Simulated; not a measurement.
# BaSc2C2: what a guessed cell relaxes into, part 2 of 3

Aim: relax a trial structure of BaSc2C2 and see where it ends.

DFT PBE, scalar-relativistic, plane waves, PAW.

### 4 Rough relaxation on the coarse mesh

Input file input.yaml:

```yaml
crystal:
  lattice:
    - [4.30680277, 0.0, 0.0]
    - [0.0, 4.30680277, 0.0]
    - [0.0, 0.0, 5.91335054]
  atoms:
    - { symbol: Ba, position: [0.0, 0.0, 0.0] }
    - { symbol: Sc, position: [0.5, 0.0, 0.5] }
    - { symbol: Sc, position: [0.0, 0.5, 0.5] }
    - { symbol: C, position: [0.5, 0.5, 0.80279011] }
    - { symbol: C, position: [0.5, 0.5, 0.19720989] }
basis:
  ecutwfc: 420
kpoints:
  mp_grid: { grid: [4, 4, 4] }
hamiltonian:
  xc: pbe
scf:
  occupations: { method: gaussian, width: 0.1 }
  lower_state_search: "off"
output:
  forces: true
  stress: true
  eigenvalues: true
relax:
  adjacent_minimum: "off"
  f_tol: 0.04
  max_steps: 70
  cell: { stress_tol: 0.4 }
```

The run is started by

```console
$ dft run input.yaml --threads 1 --pin off --max-ram 2048MiB --backend cpu --events-out ev --progress --plain --runs-dir out
```

Output:

```text
Warning: RAYON_NUM_THREADS=1 ignored (pool sized by the plan → 1); use --threads N
Engine: dft, x86_64-unknown-linux-gnu
Pseudopotentials: kind: paw
Pseudopotential: Ba, paw, valence charge 10, recommended cutoff 420 eV (normal), Ba.paw
Pseudopotential: Sc, paw, valence charge 11, recommended cutoff 420 eV (normal), Sc.paw
Pseudopotential: C, paw, valence charge 4, recommended cutoff 420 eV (normal), C.paw
Functional definition: PBE
  parameter kappa = 0.804
  parameter beta = 0.06672455060314922
  exchange = pbe_x(kappa = kappa, mu = beta*pi^2/3)
  correlation = pbe_c(beta = beta)
Crystal: 5 atoms, lattice volume = 109.684 Å³
Basis set: ecut = 420 eV, 2115 PW (Γ), exchange–correlation on 60×60×80 points (8 copies of the dense FFT grid, shifted against one another)
Bands: 25, of which v1, the nominal top of the filled ones, is band 20 counted from 1 (19 counted from 0)
Symmetry: 16 space group operations
Space group: P4/mmm (ITA 123), of the structure as read, at distance tolerance 4.8e-5 Å
k-points: 18 of 64
Non-local potential: Ba, projectors of the file, l = 0: 3, l = 1: 2, l = 2: 2, l = 3: 2
Non-local potential: Sc, projectors of the file, l = 0: 3, l = 1: 2, l = 2: 3, l = 3: 1
Non-local potential: C, projectors of the file, l = 0: 2, l = 1: 2, l = 2: 1
PAW form: soft (Blöchl's): semilocal exchange-correlation on the pseudo side does not see the compensation charge
PAW one-centre angular grid: Ba, 194 points (default); XC on 64 Gauss nodes
PAW one-centre angular grid: Sc, 590 points (default); XC on 64 Gauss nodes
PAW one-centre angular grid: C, 110 points (default); XC on 64 Gauss nodes
Initial density: superposition of atomic densities (neutral atoms: chi_scale 0, normalization atom), corrected by the library's trained network
Initial wavefunctions: pseudopotential atomic-orbital guess
Functional: x = pbe(κ = 0.804, μ = 0.2195149727645171), c = pbe(β = 0.06672455060314922)
SCF iter   1: F=—  HF=-10719.036741 eV  |F-HF|=—  |Δ(HF+E_count)|=         —  Δρ=6.03e-3  dr2=1.21e-1  ethr=1.77e-3  ⟨swp⟩=5.7  Hψ=2119  notcnv=0
preconditioner: auto → Kerker (q_TF=auto, 2.306 Å⁻¹)  [metal: Δε(μ)=0.016 eV  Ē_g=6.843 eV  σ=0.100 eV  W_gap=0.09  n_scr=20 (ndim 8)  ℏωp=16.6 eV  f_vac=0.000  D(μ)=3.12/eV (n_scr^D=20)]
SCF iter   2: F=—  HF=-10719.026626 eV  |F-HF|=—  |Δ(HF+E_count)|=   1.01e-2  Δρ=2.29e-3  dr2=2.02e-2  ethr=3.01e-4  ⟨swp⟩=1.2  Hψ=599  notcnv=0
SCF iter   3: F=—  HF=-10719.024527 eV  |F-HF|=—  |Δ(HF+E_count)|=   2.10e-3  Δρ=7.76e-4  dr2=1.54e-3  ethr=5.05e-5  ⟨swp⟩=1.9  Hψ=485  notcnv=0
SCF iter   4: F=—  HF=-10719.024288 eV  |F-HF|=—  |Δ(HF+E_count)|=   2.39e-4  Δρ=1.86e-4  dr2=1.08e-4  ethr=3.86e-6  ⟨swp⟩=2.0  Hψ=630  notcnv=0
SCF iter   5: F=—  HF=-10719.024272 eV  |F-HF|=—  |Δ(HF+E_count)|=   1.60e-5  Δρ=5.67e-5  dr2=5.52e-6  ethr=2.70e-7  ⟨swp⟩=2.0  Hψ=725  notcnv=0
SCF iter   6: F=—  HF=-10719.024213 eV  |F-HF|=—  |Δ(HF+E_count)|=   5.89e-5  Δρ=1.63e-5  dr2=4.69e-7  ethr=1.38e-8  ⟨swp⟩=2.4  Hψ=731  notcnv=0
SCF iter   7: F=-10719.024213 eV  HF=-10719.024213 eV  |F-HF|=4.91e-9  |Δ(HF+E_count)|=   1.56e-7  Δρ=4.25e-6  dr2=4.00e-8  ethr=2.50e-10  ⟨swp⟩=7.7  Hψ=2062  notcnv=0
SCF 1 converged in 7 iterations: F = -10719.024213 eV  dr2 = 4.00e-8
relax step   1: F+E_penalty+E_count = -10719.02421327 eV  Δ(F+E_penalty+E_count) = +0.000e0 eV  max|allowed force component| = 1.225e0 eV/Å  Δτ_max = 0.0000 Å  P = -12.321 GPa  Ω = 109.684 Å³  (7 SCF iters, dr2 threshold 1.00e-7 eV, accepted)
Crystal: 5 atoms, lattice volume = 99.469 Å³
Basis set: ecut = 420 eV, 1927 PW (Γ), exchange–correlation on 60×60×80 points (8 copies of the dense FFT grid, shifted against one another)
Initial density: handed on by an earlier stage of this run
Initial wavefunctions: those handed on with the density
iter 1 solved again at ethr=3.74e-4 eV; its pass at ethr=3.10e-3 eV (dr2=1.50e-1 eV) is discarded
SCF iter   1: F=—  HF=-10720.038362 eV  |F-HF|=—  |Δ(HF+E_count)|=         —  Δρ=1.08e-2  dr2=1.52e-1  ethr=3.74e-4  ⟨swp⟩=1.1  Hψ=2735  notcnv=0
preconditioner: auto → Kerker (q_TF=auto, 2.344 Å⁻¹)  [metal: Δε(μ)=0.086 eV  Ē_g=6.989 eV  σ=0.100 eV  W_gap=0.44  n_scr=20 (ndim 8)  ℏωp=17.5 eV  f_vac=0.000  D(μ)=2.68/eV (n_scr^D=18)]
SCF iter   2: F=—  HF=-10720.021700 eV  |F-HF|=—  |Δ(HF+E_count)|=   1.67e-2  Δρ=5.19e-3  dr2=3.96e-2  ethr=3.74e-4  ⟨swp⟩=2.1  Hψ=676  notcnv=0
SCF iter   3: F=—  HF=-10720.019258 eV  |F-HF|=—  |Δ(HF+E_count)|=   2.44e-3  Δρ=2.96e-3  dr2=1.24e-2  ethr=9.90e-5  ⟨swp⟩=1.2  Hψ=491  notcnv=0
SCF iter   4: F=—  HF=-10720.017929 eV  |F-HF|=—  |Δ(HF+E_count)|=   1.33e-3  Δρ=5.37e-4  dr2=6.02e-4  ethr=3.10e-5  ⟨swp⟩=2.0  Hψ=713  notcnv=0
SCF iter   5: F=—  HF=-10720.017868 eV  |F-HF|=—  |Δ(HF+E_count)|=   6.14e-5  Δρ=1.73e-4  dr2=3.87e-5  ethr=1.50e-6  ⟨swp⟩=2.1  Hψ=696  notcnv=0
SCF iter   6: F=—  HF=-10720.017773 eV  |F-HF|=—  |Δ(HF+E_count)|=   9.51e-5  Δρ=4.59e-5  dr2=3.73e-6  ethr=9.68e-8  ⟨swp⟩=2.5  Hψ=750  notcnv=0
SCF iter   7: F=-10720.017773 eV  HF=-10720.017774 eV  |F-HF|=1.30e-7  |Δ(HF+E_count)|=   1.03e-6  Δρ=1.33e-5  dr2=3.25e-7  ethr=1.25e-9  ⟨swp⟩=7.1  Hψ=2183  notcnv=0
SCF 2 converged in 7 iterations: F = -10720.017773 eV  dr2 = 3.25e-7
relax step   2: F+E_penalty+E_count = -10720.01777348 eV  Δ(F+E_penalty+E_count) = -9.936e-1 eV  max|allowed force component| = 1.215e0 eV/Å  Δτ_max = 0.0964 Å  P = -8.503 GPa  Ω = 99.469 Å³  energy of the carried Pulay correction = +6.628e-3 eV  (7 SCF iters, dr2 threshold 5.00e-7 eV, accepted)
Crystal: 5 atoms, lattice volume = 90.202 Å³
Basis set: ecut = 420 eV, 1803 PW (Γ), exchange–correlation on 60×60×80 points (8 copies of the dense FFT grid, shifted against one another)
iter 1 solved again at ethr=8.44e-4 eV; its pass at ethr=3.10e-3 eV (dr2=3.38e-1 eV) is discarded
SCF iter   1: F=—  HF=-10720.830548 eV  |F-HF|=—  |Δ(HF+E_count)|=         —  Δρ=1.65e-2  dr2=3.39e-1  ethr=8.44e-4  ⟨swp⟩=1.0  Hψ=2860  notcnv=0
preconditioner: auto → Resta (q_TF=auto, 2.382 Å⁻¹)  ε∞=7.4  [insulator: Δε(μ)=0.126 eV  Ē_g=7.266 eV  σ=0.100 eV  W_gap=0.56  n_scr=20 (ndim 8)  ℏωp=18.3 eV  f_vac=0.000  D(μ)=2.80/eV (n_scr^D=20)  ε∞_Penn≈7.4]
SCF iter   2: F=—  HF=-10720.781764 eV  |F-HF|=—  |Δ(HF+E_count)|=   4.88e-2  Δρ=7.88e-3  dr2=6.55e-2  ethr=8.44e-4  ⟨swp⟩=2.0  Hψ=616  notcnv=0
preconditioner: auto → Kerker (q_TF=auto, 2.382 Å⁻¹)  [metal: Δε(μ)=0.059 eV  Ē_g=7.251 eV  σ=0.100 eV  W_gap=0.31  n_scr=20 (ndim 8)  ℏωp=18.3 eV  f_vac=0.000  D(μ)=2.98/eV (n_scr^D=20)]
SCF iter   3: F=—  HF=-10720.774772 eV  |F-HF|=—  |Δ(HF+E_count)|=   6.99e-3  Δρ=2.03e-3  dr2=5.25e-3  ethr=1.64e-4  ⟨swp⟩=2.0  Hψ=595  notcnv=0
SCF iter   4: F=—  HF=-10720.774487 eV  |F-HF|=—  |Δ(HF+E_count)|=   2.85e-4  Δρ=3.79e-4  dr2=1.90e-4  ethr=1.31e-5  ⟨swp⟩=2.2  Hψ=621  notcnv=0
SCF iter   5: F=—  HF=-10720.774483 eV  |F-HF|=—  |Δ(HF+E_count)|=   4.26e-6  Δρ=9.76e-5  dr2=1.51e-5  ethr=4.76e-7  ⟨swp⟩=2.0  Hψ=737  notcnv=0
SCF iter   6: F=—  HF=-10720.774487 eV  |F-HF|=—  |Δ(HF+E_count)|=   3.89e-6  Δρ=2.66e-5  dr2=6.89e-7  ethr=3.78e-8  ⟨swp⟩=2.1  Hψ=680  notcnv=0
SCF iter   7: F=-10720.774487 eV  HF=-10720.774487 eV  |F-HF|=1.20e-8  |Δ(HF+E_count)|=   3.59e-7  Δρ=7.02e-6  dr2=4.89e-8  ethr=1.25e-9  ⟨swp⟩=6.6  Hψ=2141  notcnv=0
SCF 3 converged in 7 iterations: F = -10720.774487 eV  dr2 = 4.89e-8
relax step   3: F+E_penalty+E_count = -10720.77448739 eV  Δ(F+E_penalty+E_count) = -7.567e-1 eV  max|allowed force component| = 1.488e0 eV/Å  Δτ_max = 0.1951 Å  P = +0.141 GPa  Ω = 90.202 Å³  energy of the carried Pulay correction = +1.323e-2 eV  (7 SCF iters, dr2 threshold 5.00e-7 eV, accepted)
[... from here on, the SCF cycles and remarks between the steps are left out ...]
relax step   4: F+E_penalty+E_count = -10721.30548096 eV  Δ(F+E_penalty+E_count) = -5.310e-1 eV  max|allowed force component| = 1.235e0 eV/Å  Δτ_max = 0.1955 Å  P = +4.891 GPa  Ω = 89.379 Å³  energy of the carried Pulay correction = +1.385e-2 eV  (7 SCF iters, dr2 threshold 5.00e-7 eV, accepted)
relax step   5: F+E_penalty+E_count = -10721.79990088 eV  Δ(F+E_penalty+E_count) = -4.944e-1 eV  max|allowed force component| = 8.005e-1 eV/Å  Δτ_max = 0.1903 Å  P = +4.987 GPa  Ω = 93.131 Å³  energy of the carried Pulay correction = +1.108e-2 eV  (7 SCF iters, dr2 threshold 5.00e-7 eV, accepted)
relax step   6: F+E_penalty+E_count = -10722.18702264 eV  Δ(F+E_penalty+E_count) = -3.871e-1 eV  max|allowed force component| = 5.191e-1 eV/Å  Δτ_max = 0.1967 Å  P = +2.879 GPa  Ω = 99.655 Å³  energy of the carried Pulay correction = +6.502e-3 eV  (7 SCF iters, dr2 threshold 5.00e-7 eV, accepted)
relax step   7: F+E_penalty+E_count = -10722.15476978 eV  Δ(F+E_penalty+E_count) = +3.225e-2 eV  max|allowed force component| = 2.476e0 eV/Å  Δτ_max = 0.1956 Å  P = +4.385 GPa  Ω = 106.491 Å³  energy of the carried Pulay correction = +2.004e-3 eV  (7 SCF iters, dr2 threshold 5.00e-7 eV, rejected (line search))
relax step   8: F+E_penalty+E_count = -10722.29913123 eV  Δ(F+E_penalty+E_count) = -1.121e-1 eV  max|allowed force component| = 5.310e-1 eV/Å  Δτ_max = 0.0550 Å  P = +0.613 GPa  Ω = 104.615 Å³  energy of the carried Pulay correction = +3.210e-3 eV  (9 SCF iters, accepted)
relax step   9: F+E_penalty+E_count = -10722.35816610 eV  Δ(F+E_penalty+E_count) = -5.903e-2 eV  max|allowed force component| = 1.448e-1 eV/Å  Δτ_max = 0.0849 Å  P = +0.396 GPa  Ω = 109.182 Å³  energy of the carried Pulay correction = +3.112e-4 eV  (7 SCF iters, dr2 threshold 5.00e-7 eV, accepted)
relax step  10: F+E_penalty+E_count = -10722.35997240 eV  Δ(F+E_penalty+E_count) = -1.806e-3 eV  max|allowed force component| = 2.104e-2 eV/Å  Δτ_max = 0.0020 Å  P = +0.127 GPa  Ω = 110.200 Å³  energy of the carried Pulay correction = -3.182e-4 eV  (6 SCF iters, dr2 threshold 5.00e-7 eV, accepted)
relax step  11: F+E_penalty+E_count = -10722.36151102 eV  Δ(F+E_penalty+E_count) = -1.539e-3 eV  max|allowed force component| = 1.531e-3 eV/Å  Δτ_max = 0.0010 Å  P = +0.014 GPa  Ω = 110.121 Å³  energy of the carried Pulay correction = -2.699e-4 eV  (5 SCF iters, dr2 threshold 5.00e-7 eV, accepted)
Basis set: ecut = 420 eV, 2165 PW (Γ), exchange–correlation on 60×60×90 points (8 copies of the dense FFT grid, shifted against one another)
Initial wavefunctions: pseudopotential atomic-orbital guess (no wavefunctions were taken with the density)
iter 1 solved again at ethr=1.04e-6 eV; its pass at ethr=3.10e-3 eV (dr2=4.15e-4 eV) is discarded
SCF iter   1: F=—  HF=-10722.362082 eV  |F-HF|=—  |Δ(HF+E_count)|=         —  Δρ=6.77e-5  dr2=7.23e-7  ethr=1.04e-6  ⟨swp⟩=2.8  Hψ=3415  notcnv=0
eigensolver tolerance schedule: the retry pair's looser diagonalisation over-reported the residual by 572.55 of it (diagonalisation noise at 0.24 of the residual, at the tolerance the schedule requests for it); recorded, not acted on — ethr = c·dr2/N_el stays at c = 1.0e-1
preconditioner: auto → LDOS  [metal: Δε(μ)=0.085 eV  Ē_g=8.067 eV  σ=0.100 eV  W_gap=0.41  n_scr=20 (ndim 8)  ℏωp=16.6 eV  f_vac=0.010  D(μ)=1.53/eV (n_scr^D=6)  β→1.0]
SCF iter   2: F=—  HF=-10722.362101 eV  |F-HF|=—  |Δ(HF+E_count)|=   1.94e-5  Δρ=1.20e-5  dr2=2.75e-7  ethr=1.81e-9  ⟨swp⟩=2.6  Hψ=846  notcnv=0
SCF iter   3: F=—  HF=-10722.362101 eV  |F-HF|=—  |Δ(HF+E_count)|=   6.86e-8  Δρ=1.64e-5  dr2=5.75e-7  ethr=6.88e-10  ⟨swp⟩=2.1  Hψ=601  notcnv=0
SCF iter   4: F=-10722.362101 eV  HF=-10722.362101 eV  |F-HF|=5.82e-11  |Δ(HF+E_count)|=   1.05e-7  Δρ=1.53e-6  dr2=2.72e-9  ethr=8.00e-12  ⟨swp⟩=4.7  Hψ=2327  notcnv=0
SCF 12 converged in 4 iterations: F = -10722.362101 eV  dr2 = 2.72e-9
relax step  12: F+E_penalty+E_count = -10722.36210130 eV  Δ(F+E_penalty+E_count) = -5.903e-4 eV  max|allowed force component| = 3.224e-3 eV/Å  Δτ_max = 0.0000 Å  P = +0.024 GPa  Ω = 110.121 Å³  stress off target by 2.48e-2 GPa  SCF on the basis re-selected at this cell (its energy is not comparable with the rows above)  (4 SCF iters)
basis re-selected at this cell: Δ(F+E_penalty+E_count) = -5.903e-4 eV, ΔP = +0.010 GPa vs the last step (what re-selecting the basis moved, of the pressure what is left beyond the Pulay correction that the steps carried, after the strain that the cell walked since its last selection, with what the two solves' SCF thresholds leave and, on support functions, any second-order correction that the steps lacked; it is no measure of the basis error at this ecutwfc). The dense FFT grid was sized anew with the basis: this SCF ran on 30×30×45 points, the steps before it on 30×30×40, so part of this shift can come from that change (see relax.cell in the input reference). This SCF's stress stands 2.48e-2 GPa from its target on what of the cell is left free (relax.cell.stress_tol is 4.00e-1 GPa) and its largest allowed force component is 3.22e-3 eV/Å (relax.f_tol is 4.00e-2 eV/Å): within both
SCF converged after 4 iterations
Free energy (F): -10722.362101 eV
Harris-Foulkes:  -10722.362101 eV  (|F-HF|=5.82e-11)
Internal energy: -10722.354456 eV  (E = F + TS)
E sigma→0 (E₀):  -10722.358279 eV
Entropy (-TS):   -0.007645 eV (-1.529 meV/atom)
Fermi energy:    8.917892 eV
--- Per-component energies (eV) ---
  E_band       = -379.924638
  E_kinetic    = 866.980666
  E_local      = -2897.749397  (includes V_loc(G=0)·N_el)
  E_nonlocal   = 275.013977
  E_hartree    = 1084.610601
  E_xc         = -473.424782
  E_vxc        = -513.869838  (∫ρ·V_xc dr)
  E_paw        = -7334.008444  (= ΣΔE_a)
  E_vpaw       = -279.519943  (= ΣTr[D̂ρ^β])
  E_aug_tail   = 0.000033  (compensation charges beyond the density's cutoff)
  E_ewald      = -2243.777111
  E_smearing   = -0.007645  (= −TS)
  E_closure    = 0.000000  (closes the sum)
  Σ components = -10722.362101   (vs F -10722.362101, Δ=0.00e0)
--- Forces (eV/Å), atoms counted from 1 ---
  atom   1  Ba     0.00000000    -0.00000000     0.00000000
  atom   2  Sc    -0.00000000     0.00000000     0.00000000
  atom   3  Sc    -0.00000000    -0.00000000     0.00000000
  atom   4  C     -0.00000000     0.00000000     0.00322437
  atom   5  C      0.00000000     0.00000000    -0.00322437
  max |Σ_I F_I| component: 6.41e-30 eV/Å
--- Stress (GPa, compression-positive) ---
        0.024768      -0.000000      -0.000000
       -0.000000       0.024768      -0.000000
       -0.000000      -0.000000       0.021524
  P = ⅓ Tr σ = 0.0237 GPa (0.237 kbar)
--- Band table (eV; the first three rows and the last of 18) ---
  k-point 0: bands = ["-40.1551", "-40.0437", "-19.9041", "-19.0171", "-19.0171", "-18.8710", "-18.7485", "-18.5832", "-18.5832", "-5.0306", "-4.9989", "-4.9989", "-4.6902", "2.5943", "4.7177", "6.6128", "6.6128", "6.8947", "7.2772", "7.2772", "8.8175", "8.8918", "10.5058", "11.1336", "11.1336"]
  k-point 1: bands = ["-40.1551", "-40.0437", "-19.9082", "-19.0171", "-19.0171", "-18.8655", "-18.7486", "-18.5832", "-18.5832", "-5.1194", "-5.0005", "-5.0005", "-4.6047", "2.3836", "5.2330", "6.5707", "6.5707", "7.1495", "7.3790", "7.3790", "8.9009", "9.0241", "9.8430", "11.1235", "11.2754"]
  k-point 2: bands = ["-40.1551", "-40.0437", "-19.9124", "-19.0171", "-19.0171", "-18.8600", "-18.7486", "-18.5832", "-18.5832", "-5.1855", "-5.0020", "-5.0020", "-4.5419", "2.2187", "5.8019", "6.5370", "6.5370", "7.4742", "7.4742", "7.4829", "8.9102", "9.1310", "9.3177", "10.6501", "11.1227"]
  k-point 17: bands = ["-40.0979", "-40.0979", "-19.8556", "-19.1439", "-19.1137", "-18.8072", "-18.8072", "-18.6264", "-18.4375", "-5.3221", "-5.3221", "-4.9400", "-3.3253", "1.7291", "4.0990", "4.0990", "6.7663", "8.1857", "9.0592", "9.0592", "9.2930", "9.2930", "9.9601", "9.9768", "10.4638"]
--- Relaxed structure (11 steps of the walk, 10 accepted, 1 SCFs on fresh bases) ---
  F+E_penalty+E_count = -10722.36210130 eV   max|allowed force component| = 3.224e-3 eV/Å   (the final SCF, on the basis selected at the relaxed cell)
  cell:  # Å, volume = 110.1212 Å³
    - [4.2640908495692305, -3.227333803048408e-33, -2.3717696890399648e-33]
    - [6.497987522916258e-35, 4.2640908495692305, 3.6957304036586217e-34]
    - [-3.732334077078916e-33, 5.07433252583543e-34, 6.056448229314567]
  atoms:
    - { symbol: Ba, position: [1.4392591532572778e-33, 3.465669979821502e-35, 9.387427796772866e-19] }
    - { symbol: Sc, position: [0.5, 3.6375560312400656e-34, 0.5] }
    - { symbol: Sc, position: [1.4577016400686861e-33, 0.5, 0.5] }
    - { symbol: C, position: [0.5, 0.5, 0.6311794374114525] }
    - { symbol: C, position: [0.5, 0.5, 0.36882056258854756] }
```

Run time: 54 s. Hardware: 1 thread of Intel Xeon Platinum 8488C (Sapphire Rapids), shared host; peak memory 0.46 GiB.

Relaxation path:

```
step  E - E(step 1) (eV/cell)  largest force component (eV/Å)  pressure (GPa)  volume (Å³)
   1                   0.0000                          1.2246          -12.32       109.68
   2                  -0.9936                          1.2153           -8.50        99.47
   3                  -1.7503                          1.4876            0.14        90.20
   4                  -2.2813                          1.2349            4.89        89.38
   5                  -2.7757                          0.8005            4.99        93.13
   6                  -3.1628                          0.5191            2.88        99.65
   7                  -3.1306                          2.4760            4.39       106.49
   8                  -3.2749                          0.5310            0.61       104.62
   9                  -3.3340                          0.1448            0.40       109.18
  10                  -3.3358                          0.0210            0.13       110.20
  11                  -3.3373                          0.0015            0.01       110.12
  12                  -3.3379                          0.0032            0.02       110.12
```

Step 1 is the start. Step 12 repeats the geometry before it on a plane-wave basis chosen anew for that cell, so its energy need not be comparable with the rows above. Step 7 was tried and not accepted.

|  | before | after | change |
| --- | --- | --- | --- |
| a (Å) | 4.307 | 4.264 | -1.0 % |
| b (Å) | 4.307 | 4.264 | -1.0 % |
| c (Å) | 5.913 | 6.056 | +2.4 % |
| volume (Å³/atom) | 21.94 | 22.02 | +0.4 % |
| shortest distance (Å) | 2.332 | 1.589 | -31.9 % |
| space group (0.01 Å) | P4/mmm | P4/mmm | same |

The run keeps the 16 symmetry operations of the start, so it could not have lowered the symmetry.

### 5 Spin check on a coarse mesh

Input file input.yaml:

```yaml
crystal:
  lattice:
    - [4.2640908496, 0.0, 0.0]
    - [0.0, 4.2640908496, 0.0]
    - [0.0, 0.0, 6.0564482293]
  atoms:
    - { symbol: Ba, position: [0.0, 0.0, 0.0] }
    - { symbol: Sc, position: [0.5, 0.0, 0.5] }
    - { symbol: Sc, position: [0.0, 0.5, 0.5] }
    - { symbol: C, position: [0.5, 0.5, 0.6311794374], spin: 1.0 }
    - { symbol: C, position: [0.5, 0.5, 0.3688205626], spin: 1.0 }
basis:
  ecutwfc: 420
kpoints:
  mp_grid: { grid: [4, 4, 4] }
hamiltonian:
  xc: pbe
scf:
  occupations: { method: gaussian, width: 0.1 }
  lower_state_search: "off"
output:
  forces: true
  stress: true
  eigenvalues: true
  populations: true
magnetization:
  spin_polarized: true
```

The run is started by

```console
$ dft run input.yaml --threads 1 --pin off --max-ram 2048MiB --backend cpu --events-out ev --progress --plain --runs-dir out
```

Output, shortened:

```text
[...]
SCF converged after 17 iterations
Magnetization: 0.0000 μB (20.0000 up, 20.0000 down)
Absolute magnetization: 0.0000 μB (∫|ρ↑−ρ↓|, with the PAW one-centre terms)
Spin contamination: 0.0000 ħ² per cell (⟨S²⟩ above its minimum at these occupations)
[...]
        0.000000       0.024757       0.000000
        0.000000       0.000000       0.021502
  P = ⅓ Tr σ = 0.0237 GPa (0.237 kbar)
--- Band table (eV; the first three rows and the last of 36) ---
[... band rows left out ...]
[...]
--- Löwdin populations: 5 sites ---
  site symbol       q [e]    m [muB]
     0     Ba      8.4967     0.0000
     1     Sc     10.5612     0.0000
     2     Sc     10.5612     0.0000
     3      C      4.8428    -0.0000
     4      C      4.8428    -0.0000
  spilling = 0.017381 (of n_electrons = 40.000000)
```

It took 12 s on 1 thread of Intel Xeon Platinum 8488C (Sapphire Rapids), shared host; peak memory 0.45 GiB.

By site:

```csv
atom,Löwdin electrons
Ba1,8.50
Sc2,10.56
Sc3,10.56
C4,4.84
C5,4.84
```

The Löwdin counts miss 0.69 of the 40 electrons, which the atomic orbitals do not span, so they are no charges.

The same cell is solved with trial moments on C. The largest site moment that stays is 0.00 μB and the cell's total 0.00 μB. The workflow keeps spin only above 0.25 μB on a site, so the next run goes without spin.

(Part 2 of 3 ends here.)
